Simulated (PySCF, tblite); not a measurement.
# C₂ClF₅: bond homolysis, part 2 of 3

tblite 0.8.0 and PySCF 2.14.0. Atoms count from 0. The steps go on from the part before.

### Step 12. Single point (CF₃ radical): M06-2X/def2-TZVP

Geometry: PBE0-D3(BJ)/def2-SVP.

The job: settings as JSON, then the geometry in Å.

```
{"job": {"kind": "sp", "xc": "M06-2X", "basis": "def2-TZVP", "grid": 3}, "charge": 0, "multiplicity": 2}
F      1.049411     0.859744     1.100450
C     -0.037547     0.195734     0.792119
F     -0.105112    -0.942532     1.438196
F     -1.112165     0.919876     0.985445
```

The program printed:

```text
coarse grid: 21080 points
cycle   1  E = -337.4777537463  dE =  7.281e-01  |g| = 5.737e-01  |ddm| = 1.450e+00
cycle   2  E = -337.4614604834  dE =  1.629e-02  |g| = 6.796e-01  |ddm| = 7.489e-01
cycle   3  E = -337.5981104846  dE = -1.367e-01  |g| = 4.785e-02  |ddm| = 2.755e-01
cycle   4  E = -337.5990897147  dE = -9.792e-04  |g| = 1.509e-02  |ddm| = 4.209e-02
cycle   5  E = -337.5993225826  dE = -2.329e-04  |g| = 4.091e-03  |ddm| = 3.685e-02
cycle   6  E = -337.5993502347  dE = -2.765e-05  |g| = 1.110e-03  |ddm| = 1.175e-02
cycle   7  E = -337.5993519154  dE = -1.681e-06  |g| = 2.935e-04  |ddm| = 2.379e-03
final grid: 56904 points
cycle   8  E = -337.5998366248  dE = -3.993e-06  |g| = 1.442e-03  |ddm| = 4.271e-03
cycle   9  E = -337.5998367590  dE = -1.342e-07  |g| = 1.308e-03  |ddm| = 1.163e-03
cycle  10  E = -337.5998371747  dE = -4.157e-07  |g| = 1.724e-04  |ddm| = 4.855e-04
cycle  11  E = -337.5998371865  dE = -1.178e-08  |g| = 5.141e-05  |ddm| = 1.105e-04
cycle  12  E = -337.5998371886  dE = -2.038e-09  |g| = 1.512e-05  |ddm| = 6.195e-05
converged SCF energy = -337.5998371886
```

Run time: 8.5 s. Hardware: 1 thread of Arm Neoverse V1, shared host.

### Step 13. Single point (CClF₂ radical): M06-2X/def2-TZVP

Geometry: PBE0-D3(BJ)/def2-SVP.

The job: settings as JSON, then the geometry in Å.

```
{"job": {"kind": "sp", "xc": "M06-2X", "basis": "def2-TZVP", "grid": 3}, "charge": 0, "multiplicity": 2}
C     -0.099850    -0.135314    -0.878359
F     -0.902385    -1.133190    -1.159898
F      0.920998    -0.544112    -0.164222
Cl     0.342879     0.814937    -2.253924
```

The program printed:

```text
coarse grid: 22096 points
cycle   1  E = -697.8234576441  dE =  6.855e-01  |g| = 5.238e-01  |ddm| = 1.433e+00
cycle   2  E = -697.7797215248  dE =  4.374e-02  |g| = 6.785e-01  |ddm| = 7.555e-01
cycle   3  E = -697.9368436291  dE = -1.571e-01  |g| = 3.686e-02  |ddm| = 3.162e-01
cycle   4  E = -697.9378090711  dE = -9.654e-04  |g| = 1.731e-02  |ddm| = 5.166e-02
cycle   5  E = -697.9380952081  dE = -2.861e-04  |g| = 8.306e-03  |ddm| = 3.644e-02
cycle   6  E = -697.9381657922  dE = -7.058e-05  |g| = 3.471e-03  |ddm| = 1.486e-02
cycle   7  E = -697.9381834548  dE = -1.766e-05  |g| = 7.777e-04  |ddm| = 9.395e-03
cycle   8  E = -697.9381845559  dE = -1.101e-06  |g| = 2.600e-04  |ddm| = 1.869e-03
final grid: 61528 points
cycle   9  E = -697.9395909591  dE = -7.385e-06  |g| = 1.775e-03  |ddm| = 6.763e-03
cycle  10  E = -697.9395914994  dE = -5.403e-07  |g| = 1.199e-03  |ddm| = 1.996e-03
cycle  11  E = -697.9395918834  dE = -3.839e-07  |g| = 2.609e-04  |ddm| = 7.959e-04
cycle  12  E = -697.9395919102  dE = -2.683e-08  |g| = 7.524e-05  |ddm| = 1.734e-04
cycle  13  E = -697.9395919155  dE = -5.334e-09  |g| = 2.407e-05  |ddm| = 1.179e-04
converged SCF energy = -697.9395919155
```

It took 11 s on 1 thread of Arm Neoverse V1, shared host.

### Step 14. Geometry optimisation with GFN2-xTB

This step treats C2ClF4 radical, labelled `F[C](F)C(F)(F)Cl` (the label fixes atoms and charge, not where charge and spin sit).

The job: settings as JSON, then the geometry in Å.

```
{"job": {"kind": "relax", "xc": "GFN2-xTB", "basis": "xTB"}, "charge": 0, "multiplicity": 2}
C     -0.029600     0.173200     0.757300
F      0.440500     1.398500     0.930900
F      0.683100    -0.707400     1.451100
C     -0.033000    -0.161600    -0.764000
F     -0.788100     0.697500    -1.383400
F     -0.566000    -1.388200    -0.906800
Cl     1.612000    -0.139500    -1.385800
```

The program printed:

```text
step      E/eV     max force
  0    -752.68453    2.122
  1    -752.77306    0.912
  2    -752.80967    0.504
  3    -752.82405    0.363
  4    -752.83196    0.292
  5    -752.83596    0.303
  6    -752.84029    0.250
  7    -752.84347    0.171
  8    -752.84586    0.143
  9    -752.84791    0.147
 10    -752.85001    0.145
 11    -752.85188    0.122
 12    -752.85309    0.077
 13    -752.85354    0.043
 14    -752.85368    0.031
 15    -752.85375    0.025
 16    -752.85381    0.019
 17    -752.85383    0.010
 18    -752.85384    0.005
```

Step by step:

| step | energy from step 0 (eV) | largest force (eV/Å) |
| --- | --- | --- |
| 0 | 0.0000 | 2.1223 |
| 1 | -0.0885 | 0.9116 |
| 2 | -0.1251 | 0.5036 |
| 3 | -0.1395 | 0.3626 |
| 4 | -0.1474 | 0.2917 |
| 5 | -0.1514 | 0.3028 |
| 6 | -0.1558 | 0.2503 |
| 7 | -0.1589 | 0.1706 |
| 8 | -0.1613 | 0.1431 |
| 9 | -0.1634 | 0.1473 |
| 10 | -0.1655 | 0.1450 |
| 11 | -0.1674 | 0.1224 |
| 12 | -0.1686 | 0.0770 |
| 13 | -0.1690 | 0.0433 |
| 14 | -0.1692 | 0.0313 |
| 15 | -0.1692 | 0.0249 |
| 16 | -0.1693 | 0.0193 |
| 17 | -0.1693 | 0.0100 |
| 18 | -0.1693 | 0.0054 |

Distances of close pairs at the start and the end, largest changes first:

| bond | before (Å) | after (Å) | change (Å) |
| --- | --- | --- | --- |
| C3–Cl6 | 1.759 | 1.846 | +0.087 |
| C0–C3 | 1.558 | 1.485 | -0.073 |
| C3–F4 | 1.301 | 1.333 | +0.033 |
| C3–F5 | 1.345 | 1.333 | -0.012 |
| C0–F2 | 1.328 | 1.324 | -0.005 |
| C0–F1 | 1.324 | 1.324 | -0.000 |

The next job starts from the end point, and lists it.

### Step 15. Infrared spectrum with GFN2-xTB

The job: settings as JSON, then the geometry in Å.

```
{"job": {"kind": "ir", "xc": "GFN2-xTB", "basis": "xTB"}, "charge": 0, "multiplicity": 2}
C      0.051817     0.177127     0.710338
F      0.390245     1.417924     1.023231
F      0.630225    -0.696529     1.519148
C     -0.037926    -0.171564    -0.730059
F     -0.791479     0.699095    -1.402166
F     -0.559244    -1.385105    -0.912204
Cl     1.635157    -0.168406    -1.508955
```

The program printed:

```text
mode    cm-1     km/mol
  1      52.6      0.31
  2     135.3      0.88
  3     172.5      3.91
  4     292.4      0.16
  5     336.0      1.52
  6     350.6      3.41
  7     471.4      6.75
  8     485.0      0.00
  9     529.1     23.21
 10     585.5     76.24
 11     769.8    113.03
 12    1089.5    211.46
 13    1099.4    156.47
 14    1230.5    217.82
 15    1304.5     52.45
ZPE 53.258  H(298)-E 74.434  G(298)-E -32.451 kJ/mol  S 358.49 J/(mol K)
```

The strongest bands and the atoms that carry them (share of the mass-weighted mode):

| cm⁻¹ | km/mol | atoms |
| --- | --- | --- |
| 471 | 6.8 | C0 46 %, F2 16 %, F1 15 %, Cl6 12 % |
| 529 | 23.2 | C0 32 %, F5 18 %, F4 18 %, C3 13 % |
| 586 | 76.2 | C3 52 %, F4 13 %, F5 13 % |
| 770 | 113.0 | C3 34 %, C0 17 %, F4 12 %, F5 12 % |
| 1090 | 211.5 | C3 51 %, F5 13 %, F4 13 %, C0 10 % |
| 1099 | 156.5 | C3 72 %, F4 14 %, F5 13 % |
| 1230 | 217.8 | C0 71 %, F2 14 %, F1 14 % |
| 1304 | 52.5 | C0 60 %, C3 22 % |

### Step 16. Relaxing the molecule at PBE0-D3(BJ)/def2-SVP

This step treats C₂ClF₄ radical, labelled `F[C](F)C(F)(F)Cl` (the label fixes atoms and charge, not where charge and spin sit).

Settings changed since step 15:

```diff
@@ -1,2 +1,2 @@
-{"job": {"kind": "ir", "xc": "GFN2-xTB", "basis": "xTB"}, "charge": 0, "multiplicity": 2}
+{"job": {"xc": "PBE0", "basis": "def2-SVP", "d3": "d3bj", "grid": 1, "kind": "geom"}, "charge": 0, "multiplicity": 2}
 C      0.051817     0.177127     0.710338
```

The program printed:

```text
step   0  E = -934.59106845  max force = 0.027674
step   1  E = -934.59081225  max force = 0.021360
step   2  E = -934.59337943  max force = 0.011151
step   3  E = -934.59395465  max force = 0.003834
step   4  E = -934.59402777  max force = 0.001363
step   5  E = -934.59404699  max force = 0.000920
step   6  E = -934.59406645  max force = 0.000736
step   7  E = -934.59406974  max force = 0.000492
step   8  E = -934.59407028  max force = 0.000179
optimisation converged
```

Run time: 58 s. Hardware: 1 thread of Arm Neoverse V1, shared host.

Along the way: (the energy doesn't fall at every step)

| step | energy from step 0 (eV) | largest force component (eV/Å) |
| --- | --- | --- |
| 0 | 0.0000 | 1.4231 |
| 1 | 0.0070 | 1.0984 |
| 2 | -0.0629 | 0.5734 |
| 3 | -0.0785 | 0.1972 |
| 4 | -0.0805 | 0.0701 |
| 5 | -0.0811 | 0.0473 |
| 6 | -0.0816 | 0.0378 |
| 7 | -0.0817 | 0.0253 |
| 8 | -0.0817 | 0.0092 |

Distances of close pairs at the start and the end, largest changes first:

| bond | before (Å) | after (Å) | change (Å) |
| --- | --- | --- | --- |
| C3–Cl6 | 1.846 | 1.787 | -0.059 |
| C0–C3 | 1.485 | 1.506 | +0.022 |
| C0–F1 | 1.324 | 1.308 | -0.015 |
| C0–F2 | 1.324 | 1.309 | -0.015 |
| C3–F5 | 1.333 | 1.327 | -0.006 |
| C3–F4 | 1.333 | 1.327 | -0.006 |

The final coordinates are the input of the step that follows.

| at the end point | value |
| --- | --- |
| point group (found at 0.08 Å tolerance) | Cs |
| rotational constants (GHz, main isotopes) | 2.684, 1.826, 1.767 |
| dipole moment (D) | 0.36 |
| ⟨S²⟩ | 0.753 |

### Step 17. Single point (C₂ClF₄ radical, F[C](F)C(F)(F)Cl): M06-2X/def2-TZVP

Geometry: PBE0-D3(BJ)/def2-SVP.

The job: settings as JSON, then the geometry in Å.

```
{"job": {"kind": "sp", "xc": "M06-2X", "basis": "def2-TZVP", "grid": 3}, "charge": 0, "multiplicity": 2}
C      0.152217    -0.014962     0.755792
F      0.962375     0.899515     1.223861
F      0.427537    -1.210111     1.212014
C     -0.092611     0.055755    -0.728750
F     -0.503535     1.275756    -1.052097
F     -1.027117    -0.824785    -1.064747
Cl     1.398788    -0.309591    -1.642300
```

The program printed:

```text
coarse grid: 37880 points
cycle   1  E = -935.5299448174  dE =  1.414e+00  |g| = 7.509e-01  |ddm| = 1.826e+00
cycle   2  E = -935.4001819639  dE =  1.298e-01  |g| = 1.035e+00  |ddm| = 1.003e+00
cycle   3  E = -935.7514417675  dE = -3.513e-01  |g| = 5.298e-02  |ddm| = 4.725e-01
cycle   4  E = -935.7529601581  dE = -1.518e-03  |g| = 2.333e-02  |ddm| = 5.363e-02
cycle   5  E = -935.7533544890  dE = -3.943e-04  |g| = 8.479e-03  |ddm| = 3.851e-02
cycle   6  E = -935.7534339491  dE = -7.946e-05  |g| = 4.020e-03  |ddm| = 1.575e-02
cycle   7  E = -935.7534526046  dE = -1.866e-05  |g| = 1.719e-03  |ddm| = 8.855e-03
cycle   8  E = -935.7534547255  dE = -2.121e-06  |g| = 5.332e-04  |ddm| = 2.750e-03
final grid: 104168 points
cycle   9  E = -935.7551087923  dE = -1.172e-05  |g| = 2.134e-03  |ddm| = 1.064e-02
cycle  10  E = -935.7551094474  dE = -6.550e-07  |g| = 1.521e-03  |ddm| = 2.232e-03
cycle  11  E = -935.7551100446  dE = -5.973e-07  |g| = 3.545e-04  |ddm| = 9.044e-04
cycle  12  E = -935.7551100870  dE = -4.232e-08  |g| = 9.289e-05  |ddm| = 2.140e-04
cycle  13  E = -935.7551100953  dE = -8.294e-09  |g| = 3.833e-05  |ddm| = 1.254e-04
converged SCF energy = -935.7551100953
```

It took 46 s on 1 thread of Arm Neoverse V1, shared host; peak memory 0.89 GiB.

### Step 18. Optimising the geometry with GFN2-xTB

This step treats C2ClF4 radical, labelled `F[C](Cl)C(F)(F)F` (the label fixes atoms and charge, not where charge and spin sit).

The job: settings as JSON, then the geometry in Å.

```
{"job": {"kind": "relax", "xc": "GFN2-xTB", "basis": "xTB"}, "charge": 0, "multiplicity": 2}
F     -1.280600     0.147800     1.192200
C     -0.056600     0.188000     0.739500
F      0.468700     1.382200     0.957100
F      0.663100    -0.685200     1.427300
C     -0.033800    -0.180000    -0.732100
F     -0.566000    -1.388200    -0.906800
Cl     1.612000    -0.139500    -1.385800
```

The program printed:

```text
step      E/eV     max force
  0    -753.05144    1.829
  1    -753.13252    1.099
  2    -753.16392    0.472
  3    -753.17363    0.400
  4    -753.20315    0.396
  5    -753.21247    0.413
  6    -753.22246    0.334
  7    -753.23037    0.240
  8    -753.23773    0.216
  9    -753.24168    0.132
 10    -753.24281    0.083
 11    -753.24318    0.054
 12    -753.24341    0.032
 13    -753.24350    0.028
 14    -753.24355    0.025
 15    -753.24360    0.020
 16    -753.24364    0.019
 17    -753.24368    0.017
 18    -753.24370    0.013
 19    -753.24371    0.012
 20    -753.24372    0.011
 21    -753.24373    0.012
 22    -753.24374    0.011
 23    -753.24375    0.006
```

Along the way:

| step | energy from step 0 (eV) | largest force (eV/Å) |
| --- | --- | --- |
| 0 | 0.0000 | 1.8289 |
| 1 | -0.0811 | 1.0994 |
| 2 | -0.1125 | 0.4722 |
| 3 | -0.1222 | 0.4004 |
| 4 | -0.1517 | 0.3960 |
| 5 | -0.1610 | 0.4126 |
| 6 | -0.1710 | 0.3343 |
| 7 | -0.1789 | 0.2400 |
| 8 | -0.1863 | 0.2159 |
| 9 | -0.1902 | 0.1322 |
| 10 | -0.1914 | 0.0832 |
| 11 | -0.1917 | 0.0539 |
| 12 | -0.1920 | 0.0317 |
| 13 | -0.1921 | 0.0279 |
| 14 | -0.1921 | 0.0255 |
| 15 | -0.1922 | 0.0197 |
| 16 | -0.1922 | 0.0191 |
| 17 | -0.1922 | 0.0169 |
| 18 | -0.1923 | 0.0127 |
| 19 | -0.1923 | 0.0115 |
| 20 | -0.1923 | 0.0110 |
| 21 | -0.1923 | 0.0121 |
| 22 | -0.1923 | 0.0112 |
| 23 | -0.1923 | 0.0062 |

Close pairs (by a distance rule), those that changed most:

| bond | before (Å) | after (Å) | change (Å) |
| --- | --- | --- | --- |
| C4–Cl6 | 1.771 | 1.682 | -0.089 |
| C1–F3 | 1.324 | 1.351 | +0.026 |
| F0–C1 | 1.306 | 1.331 | +0.026 |
| C1–C4 | 1.517 | 1.502 | -0.015 |
| C1–F2 | 1.323 | 1.335 | +0.012 |
| C4–F5 | 1.332 | 1.340 | +0.008 |

The next job starts from the end point, and lists it.

### Step 19. Infrared spectrum with GFN2-xTB

The job: settings as JSON, then the geometry in Å.

```
{"job": {"kind": "ir", "xc": "GFN2-xTB", "basis": "xTB"}, "charge": 0, "multiplicity": 2}
F     -1.291445     0.151002     1.170080
C     -0.025300     0.150034     0.758119
F      0.463980     1.379958     0.929529
F      0.655340    -0.649201     1.608027
C      0.086816    -0.272455    -0.679165
F     -0.635828    -1.349826    -1.013359
Cl     1.553316    -0.084439    -1.481661
```

The program printed:

```text
mode    cm-1     km/mol
  1      30.6      0.38
  2     138.2      3.27
  3     164.9      1.49
  4     284.4      1.04
  5     358.6      9.40
  6     397.6      2.02
  7     475.6     14.09
  8     516.4      8.76
  9     545.6     30.57
 10     692.0     18.56
 11     925.2    134.13
 12    1000.2    230.58
 13    1096.3    216.66
 14    1113.6    179.79
 15    1230.3    160.34
ZPE 53.650  H(298)-E 74.527  G(298)-E -32.279 kJ/mol  S 358.23 J/(mol K)
```

Which atoms move in the most intense modes:

| cm⁻¹ | km/mol | atoms |
| --- | --- | --- |
| 476 | 14.1 | F3 24 %, F2 23 %, Cl6 17 %, F0 12 % |
| 546 | 30.6 | C4 40 %, F0 17 %, F3 16 %, F2 14 % |
| 692 | 18.6 | F2 23 %, F3 21 %, F0 13 %, C1 13 % |
| 925 | 134.1 | C4 39 %, C1 25 %, F3 21 % |
| 1000 | 230.6 | C1 56 %, C4 21 % |
| 1096 | 216.7 | C1 75 %, F0 12 %, F2 12 % |
| 1114 | 179.8 | C4 37 %, C1 36 %, F5 16 % |
| 1230 | 160.3 | C4 54 %, C1 29 %, F5 15 % |

### Step 20. Relaxing the molecule at PBE0-D3(BJ)/def2-SVP

This step treats C₂ClF₄ radical, labelled `F[C](Cl)C(F)(F)F` (the label fixes atoms and charge, not where charge and spin sit).

Settings changed since step 19:

```diff
@@ -1,2 +1,2 @@
-{"job": {"kind": "ir", "xc": "GFN2-xTB", "basis": "xTB"}, "charge": 0, "multiplicity": 2}
+{"job": {"xc": "PBE0", "basis": "def2-SVP", "d3": "d3bj", "grid": 1, "kind": "geom"}, "charge": 0, "multiplicity": 2}
 F     -1.291445     0.151002     1.170080
```

The program printed:

```text
step   0  E = -934.60540688  max force = 0.021910
step   1  E = -934.60484485  max force = 0.016286
step   2  E = -934.60654430  max force = 0.006237
step   3  E = -934.60681359  max force = 0.003500
step   4  E = -934.60684020  max force = 0.000877
step   5  E = -934.60684771  max force = 0.000549
step   6  E = -934.60685803  max force = 0.000502
step   7  E = -934.60686213  max force = 0.000413
optimisation converged
```

Wall time 52 s (1 thread of Arm Neoverse V1, shared host).

The steps of the relaxation: (the energy doesn't fall at every step)

| step | energy from step 0 (eV) | largest force component (eV/Å) |
| --- | --- | --- |
| 0 | 0.0000 | 1.1267 |
| 1 | 0.0153 | 0.8375 |
| 2 | -0.0310 | 0.3207 |
| 3 | -0.0383 | 0.1800 |
| 4 | -0.0390 | 0.0451 |
| 5 | -0.0392 | 0.0282 |
| 6 | -0.0395 | 0.0258 |
| 7 | -0.0396 | 0.0212 |

Close pairs (by a distance rule), those that changed most:

| bond | before (Å) | after (Å) | change (Å) |
| --- | --- | --- | --- |
| C4–F5 | 1.340 | 1.316 | -0.024 |
| C4–Cl6 | 1.682 | 1.698 | +0.015 |
| C1–F3 | 1.351 | 1.337 | -0.014 |
| C1–F2 | 1.335 | 1.326 | -0.009 |
| C1–C4 | 1.502 | 1.507 | +0.004 |
| F0–C1 | 1.331 | 1.328 | -0.003 |

The final coordinates are the input of the step that follows.

| at the end point | value |
| --- | --- |
| point group (found at 0.08 Å tolerance) | C1 |
| rotational constants (GHz, main isotopes) | 3.250, 1.760, 1.426 |
| dipole moment (D) | 0.87 |
| ⟨S²⟩ | 0.754 |

[end of part 2 of 3]
